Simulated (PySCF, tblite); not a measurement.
# C₅H₁₄BN: geometry, infrared bands and NMR shifts

Aim: predict the infrared bands and NMR shifts of C₅H₁₄BN (`C[C@@H]1C[BH2-][N+]1(C)C`).

Programs: tblite 0.8.0 and PySCF 2.14.0, with density-fitted response routines of our own. Each step states its level of theory. These are calculated values for one molecule in the gas phase, unless marked as measured. Atoms are numbered from 0 throughout.

**1. Starting geometry**

21 atoms, charge 0, multiplicity 1; geometry from: force field or distance geometry start.

Bonds of the start (Å): C0–C1 1.50, C1–C2 1.49, C2–B3 1.58, B3–N4 1.53, N4–C5 1.44, N4–C6 1.44, N4–C1 1.43, C0–H7 1.12, C0–H8 1.11, C0–H9 1.12, C1–H10 1.12, C2–H11 1.12, C2–H12 1.09, B3–H13 1.19, B3–H14 1.17, C5–H15 1.11, C5–H16 1.12, C5–H17 1.12, C6–H18 1.10, C6–H19 1.13, C6–H20 1.11.

**2. Geometry optimisation with GFN2-xTB**

Job settings and geometry (Å):

```
{"job": {"kind": "relax", "xc": "GFN2-xTB", "basis": "xTB"}, "charge": 0, "multiplicity": 1}
C     -1.292900    -1.506000     0.186000
C     -0.857700    -0.075400     0.290900
C     -1.327400     0.857000    -0.767500
B      0.138400     1.442100    -0.702500
N      0.535500     0.192900     0.095900
C      1.181000     0.450300     1.362700
C      1.285800    -0.716300    -0.727500
H     -1.758100    -1.818600     1.152600
H     -0.465000    -2.203100    -0.070100
H     -2.082800    -1.669600    -0.589000
H     -1.145100     0.319400     1.303900
H     -2.092500     1.607200    -0.429700
H     -1.644900     0.416300    -1.715000
H      0.192500     2.390500     0.016200
H      0.684600     1.625100    -1.721400
H      2.214000     0.837400     1.250900
H      0.589200     1.167700     1.986800
H      1.208600    -0.516300     1.921700
H      0.727500    -1.075400    -1.607800
H      1.734500    -1.562500    -0.131700
H      2.165800    -0.145800    -1.106000
```

The run is started by

```sh
> OMP_NUM_THREADS=1 python probes_run.py task.json out
```

One launch serves the whole session: the jobs run in the order shown.

Log:

```text
step      E/eV     max force
  0    -598.06261    2.573
  1    -598.40295    1.140
  2    -598.49687    0.680
  3    -598.56519    0.554
  4    -598.61686    0.409
  5    -598.63693    0.296
  6    -598.64863    0.268
  7    -598.65985    0.217
  8    -598.66907    0.255
  9    -598.67550    0.168
 10    -598.67939    0.138
 11    -598.68243    0.132
 12    -598.68568    0.143
 13    -598.68898    0.180
 14    -598.69205    0.152
 15    -598.69472    0.108
 16    -598.69701    0.097
 17    -598.69905    0.127
 18    -598.70078    0.113
 19    -598.70215    0.083
 20    -598.70340    0.073
 21    -598.70479    0.105
 22    -598.70636    0.119
 23    -598.70783    0.084
 24    -598.70901    0.079
 25    -598.71002    0.084
 26    -598.71104    0.103
 27    -598.71199    0.078
 28    -598.71277    0.058
 29    -598.71343    0.063
 30    -598.71415    0.091
 31    -598.71498    0.096
 32    -598.71576    0.080
 33    -598.71637    0.072
 34    -598.71698    0.062
 35    -598.71780    0.091
 36    -598.71884    0.097
 37    -598.71979    0.086
 38    -598.72045    0.078
 39    -598.72094    0.060
 40    -598.72142    0.055
 41    -598.72189    0.045
 42    -598.72224    0.049
 43    -598.72254    0.046
 44    -598.72292    0.049
 45    -598.72350    0.071
 46    -598.72420    0.071
 47    -598.72482    0.052
 48    -598.72530    0.041
 49    -598.72572    0.045
 50    -598.72618    0.054
 51    -598.72664    0.052
 52    -598.72709    0.056
 53    -598.72756    0.062
 54    -598.72805    0.052
 55    -598.72842    0.035
 56    -598.72861    0.025
 57    -598.72872    0.025
 58    -598.72881    0.023
 59    -598.72890    0.021
 60    -598.72898    0.016
 61    -598.72903    0.015
 62    -598.72907    0.016
 63    -598.72911    0.016
 64    -598.72914    0.013
 65    -598.72917    0.011
 66    -598.72920    0.013
 67    -598.72923    0.012
 68    -598.72927    0.017
 69    -598.72930    0.014
 70    -598.72933    0.011
 71    -598.72936    0.013
 72    -598.72940    0.021
 73    -598.72948    0.031
 74    -598.72960    0.033
 75    -598.72979    0.038
 76    -598.73011    0.048
 77    -598.73065    0.075
 78    -598.73154    0.098
 79    -598.73320    0.140
 80    -598.73517    0.145
 81    -598.73587    0.194
 82    -598.73748    0.336
 83    -598.74028    0.141
 84    -598.74405    0.087
 85    -598.74706    0.116
 86    -598.74590    0.486
 87    -598.75388    0.106
 88    -598.75712    0.117
 89    -598.75451    0.610
 90    -598.76760    0.121
 91    -598.77248    0.126
 92    -598.76735    0.785
 93    -598.78409    0.129
 94    -598.78949    0.131
 95    -598.78503    0.695
 96    -598.80158    0.119
 97    -598.80592    0.111
 98    -598.80843    0.556
 99    -598.81736    0.126
100    -598.82048    0.090
101    -598.82580    0.138
102    -598.82788    0.095
103    -598.83024    0.100
104    -598.83450    0.123
105    -598.83649    0.105
106    -598.83864    0.087
107    -598.84039    0.098
108    -598.84214    0.099
109    -598.84415    0.124
110    -598.84605    0.106
111    -598.84734    0.077
112    -598.84797    0.045
113    -598.84836    0.049
114    -598.84869    0.050
115    -598.84913    0.036
116    -598.84935    0.025
117    -598.84954    0.029
118    -598.84965    0.022
119    -598.84973    0.018
120    -598.84977    0.013
121    -598.84981    0.013
122    -598.84984    0.013
123    -598.84988    0.017
124    -598.84991    0.017
125    -598.84994    0.016
126    -598.84996    0.011
127    -598.84998    0.008
```

Step by step: (not every step is listed)

```csv
step,energy from step 0 (eV),largest force (eV/Å)
0,0.0000,2.5728
1,-0.3403,1.1403
2,-0.4343,0.6804
3,-0.5026,0.5541
4,-0.5543,0.4087
5,-0.5743,0.2960
6,-0.5860,0.2678
7,-0.5972,0.2168
8,-0.6065,0.2546
19,-0.6395,0.0832
30,-0.6515,0.0910
41,-0.6593,0.0446
52,-0.6645,0.0557
63,-0.6665,0.0164
74,-0.6670,0.0331
85,-0.6845,0.1162
96,-0.7390,0.1192
107,-0.7778,0.0975
118,-0.7870,0.0220
122,-0.7872,0.0127
123,-0.7873,0.0166
124,-0.7873,0.0173
125,-0.7873,0.0162
126,-0.7874,0.0107
127,-0.7874,0.0084
```

Distances of close pairs at the start and the end, largest changes first:

```csv
bond,before (Å),after (Å),change (Å)
B3–N4,1.535,1.671,+0.136
C1–N4,1.432,1.491,+0.059
C2–B3,1.580,1.634,+0.054
C2–H11,1.124,1.087,-0.036
C1–C2,1.487,1.523,+0.036
C6–H19,1.128,1.094,-0.034
C5–H16,1.120,1.088,-0.032
C1–H10,1.125,1.094,-0.031
```

The end geometry stands in the next job.

**3. Vibrational analysis with GFN2-xTB**

Job settings and geometry (Å):

```
{"job": {"kind": "ir", "xc": "GFN2-xTB", "basis": "xTB"}, "charge": 0, "multiplicity": 1}
C     -1.310483    -1.523748     0.229229
C     -0.911546    -0.056542     0.239124
C     -1.309075     0.829211    -0.934484
B      0.117893     1.596566    -0.725604
N      0.546890     0.242674     0.154617
C      1.207647     0.412800     1.437974
C      1.296406    -0.699049    -0.662554
H     -0.839163    -2.073151     1.044249
H     -1.059582    -2.004771    -0.712954
H     -2.388592    -1.587627     0.360890
H     -1.264842     0.393015     1.171461
H     -2.241534     1.364911    -0.775788
H     -1.408724     0.255065    -1.855086
H      0.081658     2.520502     0.018355
H      0.844376     1.735170    -1.651835
H      2.229641     0.755806     1.279421
H      0.682637     1.167627     2.019332
H      1.230454    -0.525030     2.002240
H      0.792570    -0.834312    -1.615124
H      1.409258    -1.666291    -0.164922
H      2.285190    -0.285883    -0.859013
```

Log:

```text
mode    cm-1     km/mol
  1     123.3      0.93
  2     198.3      0.30
  3     226.6      0.19
  4     264.6      1.84
  5     292.2      0.39
  6     309.4      1.03
  7     335.8      3.42
  8     359.9      1.31
  9     433.3      0.22
 10     502.0      1.15
 11     564.0      5.42
 12     619.1     33.08
 13     702.1     10.36
 14     800.1     24.08
 15     867.6      6.33
 16     891.2     10.74
 17     935.0     14.36
 18     949.3      5.36
 19     999.4     22.22
 20    1028.2      7.18
 21    1034.9     19.07
 22    1043.6     91.08
 23    1073.5     16.51
 24    1088.5     49.60
 25    1134.9      2.08
 26    1169.2     19.20
 27    1186.3      7.12
 28    1199.6      8.90
 29    1225.3      6.84
 30    1243.1     80.07
 31    1259.2     13.70
 32    1304.2      9.87
 33    1343.5     10.13
 34    1403.5      2.10
 35    1408.1      5.25
 36    1423.7      1.17
 37    1470.2      2.12
 38    1480.8      5.49
 39    1483.7      4.44
 40    1493.2     10.44
 41    1501.2      5.21
 42    1510.3      4.44
 43    1515.4      0.64
 44    2489.7    235.02
 45    2501.2    219.91
 46    2944.4     21.72
 47    2945.8     45.00
 48    2957.5     54.67
 49    2993.6     76.53
 50    3001.8     62.30
 51    3014.3      2.28
 52    3018.6     39.40
 53    3028.2     69.18
 54    3036.0     27.47
 55    3038.2     33.90
 56    3044.2     27.01
 57    3058.7     18.62
```

Which atoms move in the most intense modes:

```csv
cm⁻¹,km/mol,atoms
1044,91.1,"H13 41 %, H14 19 %, B3 19 %"
1243,80.1,"H14 39 %, H13 39 %, B3 11 %"
2490,235.0,"H13 76 %, H14 14 %"
2501,219.9,"H14 78 %, H13 17 %"
2958,54.7,H19 91 %
2994,76.5,H12 83 %
3002,62.3,H7 90 %
3028,69.2,H11 85 %
```

**4. Nuclear shieldings: PBE0/pcSseg-1**

Same as in step 3 but for these lines:

```diff
@@ -1,2 +1,2 @@
-{"job": {"kind": "ir", "xc": "GFN2-xTB", "basis": "xTB"}, "charge": 0, "multiplicity": 1}
+{"job": {"kind": "nmr", "xc": "PBE0", "basis": "pcSseg-1"}, "charge": 0, "multiplicity": 1}
 C     -1.310483    -1.523748     0.229229
```

Level: GIAO PBE0/pcSseg-1 NMR shielding, non-relativistic, gas phase.

Log:

```text
coarse grid: 16264 points
cycle   1  E = -278.0501376279  dE =  7.235e-01  |g| = 5.045e-01  |ddm| = 3.774e+00
cycle   2  E = -278.0445530422  dE =  5.585e-03  |g| = 5.563e-01  |ddm| = 1.057e+00
cycle   3  E = -278.1223518845  dE = -7.780e-02  |g| = 6.026e-02  |ddm| = 5.319e-01
cycle   4  E = -278.1229694607  dE = -6.176e-04  |g| = 2.989e-02  |ddm| = 7.246e-02
cycle   5  E = -278.1231633890  dE = -1.939e-04  |g| = 6.632e-03  |ddm| = 2.807e-02
cycle   6  E = -278.1231724144  dE = -9.025e-06  |g| = 2.261e-03  |ddm| = 7.649e-03
final grid: 153448 points
cycle   7  E = -278.1645307281  dE = -9.412e-05  |g| = 1.121e-02  |ddm| = 4.906e-02
cycle   8  E = -278.1645171245  dE =  1.360e-05  |g| = 1.343e-02  |ddm| = 2.361e-02
cycle   9  E = -278.1645639275  dE = -4.680e-05  |g| = 1.393e-03  |ddm| = 1.358e-02
cycle  10  E = -278.1645643143  dE = -3.868e-07  |g| = 3.617e-04  |ddm| = 1.259e-03
cycle  11  E = -278.1645643376  dE = -2.330e-08  |g| = 1.032e-04  |ddm| = 2.779e-04
cycle  12  E = -278.1645643397  dE = -2.104e-09  |g| = 3.205e-05  |ddm| = 1.101e-04
cycle  13  E = -278.1645643400  dE = -2.349e-10  |g| = 4.859e-06  |ddm| = 3.011e-05
converged SCF energy = -278.1645643400

GIAO shielding tensors (ppm)
atom      isotropic    diamagn.    paramagn.     s11        s22        s33       span
  0 C      168.536     248.078     -79.542    157.391    161.732    186.485     29.094
  1 C      121.896     250.281    -128.385     94.379    109.301    162.009     67.630
  2 C      173.475     251.307     -77.832    153.107    171.030    196.289     43.182
  3 B      109.294     189.895     -80.601     89.468     95.807    142.608     53.140
  4 N      215.348     324.529    -109.181    187.800    222.819    235.426     47.626
  5 C      135.969     247.354    -111.386     99.906    123.140    184.860     84.953
  6 C      144.055     248.997    -104.942    119.069    135.137    177.959     58.889
  7 H       30.578      31.072      -0.494     25.909     28.551     37.275     11.366
  8 H       30.662      31.393      -0.732     26.832     29.992     35.161      8.329
  9 H       30.584      29.385       1.198     26.494     27.656     37.600     11.106
 10 H       28.199      34.460      -6.261     25.842     27.586     31.168      5.326
 11 H       30.718      31.454      -0.736     26.088     28.432     37.635     11.547
 12 H       31.077      32.638      -1.561     27.437     29.829     35.965      8.528
 13 H       28.879      32.052      -3.173     25.513     27.977     33.146      7.633
 14 H       29.110      31.656      -2.546     25.660     27.847     33.822      8.163
 15 H       29.355      30.107      -0.752     25.397     26.701     35.966     10.569
 16 H       29.199      31.054      -1.855     24.990     27.315     35.293     10.302
 17 H       29.434      31.069      -1.634     25.500     27.022     35.781     10.281
 18 H       28.851      32.010      -3.159     25.004     27.203     34.347      9.343
 19 H       29.893      31.849      -1.956     25.795     28.071     35.814     10.019
 20 H       29.537      30.814      -1.277     25.800     27.110     35.701      9.900
```

It took 52 s on 1 thread of Arm Neoverse V1, shared host; peak memory 0.85 GiB.

Shifts follow as δ = σ(reference) − σ, with reference shieldings (ppm) from runs at the same level and on the same kind of geometry: ¹H TMS 31.72, ¹³C TMS 186.9, ¹⁵N NH3 267.7, ¹¹B BF3·OEt2 100.1. The references are single molecules in the gas phase, so shifts against H2O, NH3, PH3, H3PO4 or CFCl3 are not on the usual liquid scales and can be off by tens of ppm. Atoms listed in one row are averaged.

```csv
atoms,environment,σ (ppm),δ (ppm),δ scaled to CDCl3
C1,sp3 CH bonded to N,121.9,65.0,61.6
C5,methyl carbon bonded to N,136.0,51.0,47.8
C6,methyl carbon bonded to N,144.1,42.9,39.9
C0,methyl carbon,168.5,18.4,16.0
C2,sp3 CH2 bonded to B,173.5,13.4,11.2
H10,hydrogen on an sp3 CH bonded to N,28.20,3.52,3.42
H13,"hydrogen on a boron bonded to C, N, in a 4-membered ring",28.88,2.84,–
H14,"hydrogen on a boron bonded to C, N, in a 4-membered ring",29.11,2.61,–
"H15, H16, H17",hydrogen on a methyl carbon bonded to N,29.33,2.39,2.36
"H18, H19, H20",hydrogen on a methyl carbon bonded to N,29.43,2.29,2.26
"H7, H8, H9",hydrogen on a methyl carbon,30.61,1.11,1.15
H11,hydrogen on an sp3 CH2 bonded to B,30.72,1.00,1.05
H12,hydrogen on an sp3 CH2 bonded to B,31.08,0.64,0.71
B3,"boron bonded to C, N, 2 H, in a 4-membered ring",109.3,-9.2,–
N4,donor nitrogen of a Lewis adduct,215.3,52.4,–
```

The scaled column applies a straight-line fit of computed shieldings to shifts measured in CDCl3 (root-mean-square error 0.16 ppm for H, 1.9 ppm for C).

Charges from the same density, by scheme (e):

```csv
atoms,Mulliken,IAO,Hirshfeld,ESP fit
C0,-0.19,-0.43,-0.12,-0.62
C1,-0.16,0.01,0.04,0.30
C2,-0.31,-0.41,-0.16,-0.37
B3,0.10,-0.19,-0.03,0.09
N4,-0.66,-0.04,0.03,0.20
C5,-0.06,-0.31,-0.05,-0.49
C6,-0.07,-0.30,-0.05,-0.51
```

Mayer bond orders: C0–C1 1.05, C1–C2 1.00, C2–B3 0.90, B3–N4 0.55, N4–C5 0.93, N4–C6 0.92, N4–C1 0.82.

Ring of atoms C1, C2, B3, N4: NICS(0) -5.5, NICS(1) -1.9, NICS(1)zz 1.4 ppm (means of both faces).

Orbitals, density, ELF and potential are computed afterwards from the orbital file.

Frontier orbitals at PBE0/pcSseg-1, with the share of their density that lies nearest to each atom:

```csv
orbital,energy (eV),lies on
HOMO,-7.15,C2 32 %; B3 20 %; H14 15 %
LUMO,1.05,"H7, H17 about 14 % each; H19 11 %; H10, H15, H20 about 8 % each"
```

ELF in a plane through or near 7 of the atoms.

Ten even steps from '0' (0.00) to '9' (1.00):
```
0000000000000000000000000000
0000000000000000000000000000
0000000000000000000000000000
0000000014651000000000000000
0000000149997000565100000000
0000000159999004999510000000
0000367559997005999511000000
0001999984651002787789850000
0001999995774224522999980000
0000799965752556843999980000
0000000002412555542468620000
0000000003786213210000000000
0000000135554213431000000000
0000002899985459999610000000
0000003999984359999840000000
0000001899961128999620000000
0000000257410004886100000000
0000000000000000110000000000
0000000000000000000000000000
0000000000000000000000000000
```
The map spans 10.5 Å across and 9.4 Å up, centred on the molecule. Atoms in the plane (x, y in Å): C1 (-0.8, -0.1), C5 (1.6, 0.6), H7 (-1.3, 2.0), H9 (-2.7, 0.9), H11 (-1.6, -2.1), H13 (1.1, -2.1), H15 (2.6, 0.5).

On the surface of density 0.002 e/bohr³ the electrostatic potential runs from -1.48 to 1.11 V.

**5. Summary of results**

| quantity | value |
| --- | --- |
| strongest single infrared mode (GFN2-xTB) | 2490 cm⁻¹, 235 km/mol |
| zero-point energy (GFN2-xTB) | 117.9 kcal/mol |
| ¹³C shifts against TMS (PBE0/pcSseg-1) | 65.0, 51.0, 42.9, 18.4, 13.4 ppm |
| ¹H shifts against TMS (PBE0/pcSseg-1, means over atoms taken as alike) | 3.52, 2.84, 2.61, 2.39, 2.29, 1.11, 1.00, 0.64 ppm |
| ¹¹B shifts against BF3·OEt2 (PBE0/pcSseg-1) | -9.2 ppm |
| ¹⁵N shifts against NH3 (PBE0/pcSseg-1) | 52.4 ppm |
| surface potential, least and greatest | -1.48 V and 1.11 V |

The optimisation took 127 steps and gained 0.787 eV; among the close pairs (by a distance rule), B3–N4 changed most, from 1.535 to 1.671 Å. All 57 modes are real, so the xTB geometry is a minimum. The strongest single mode, at 2490 cm⁻¹, moves mainly H13. GFN2-xTB is a fitted tight-binding method: band positions and strengths are rough. Its intensities can rank the bands wrongly. C1 (sp3 CH bonded to N) lies farthest downfield among carbon, at 65.0 ppm; deshielded by the electronegative neighbour. H10 (hydrogen on an sp3 CH bonded to N) lies farthest downfield among hydrogen, at 3.52 ppm; its carbon carries N, an electronegative neighbour. At PBE0/pcSseg-1: Shielding is most anisotropic at C5 (span 85 ppm, paramagnetic term -111 ppm).
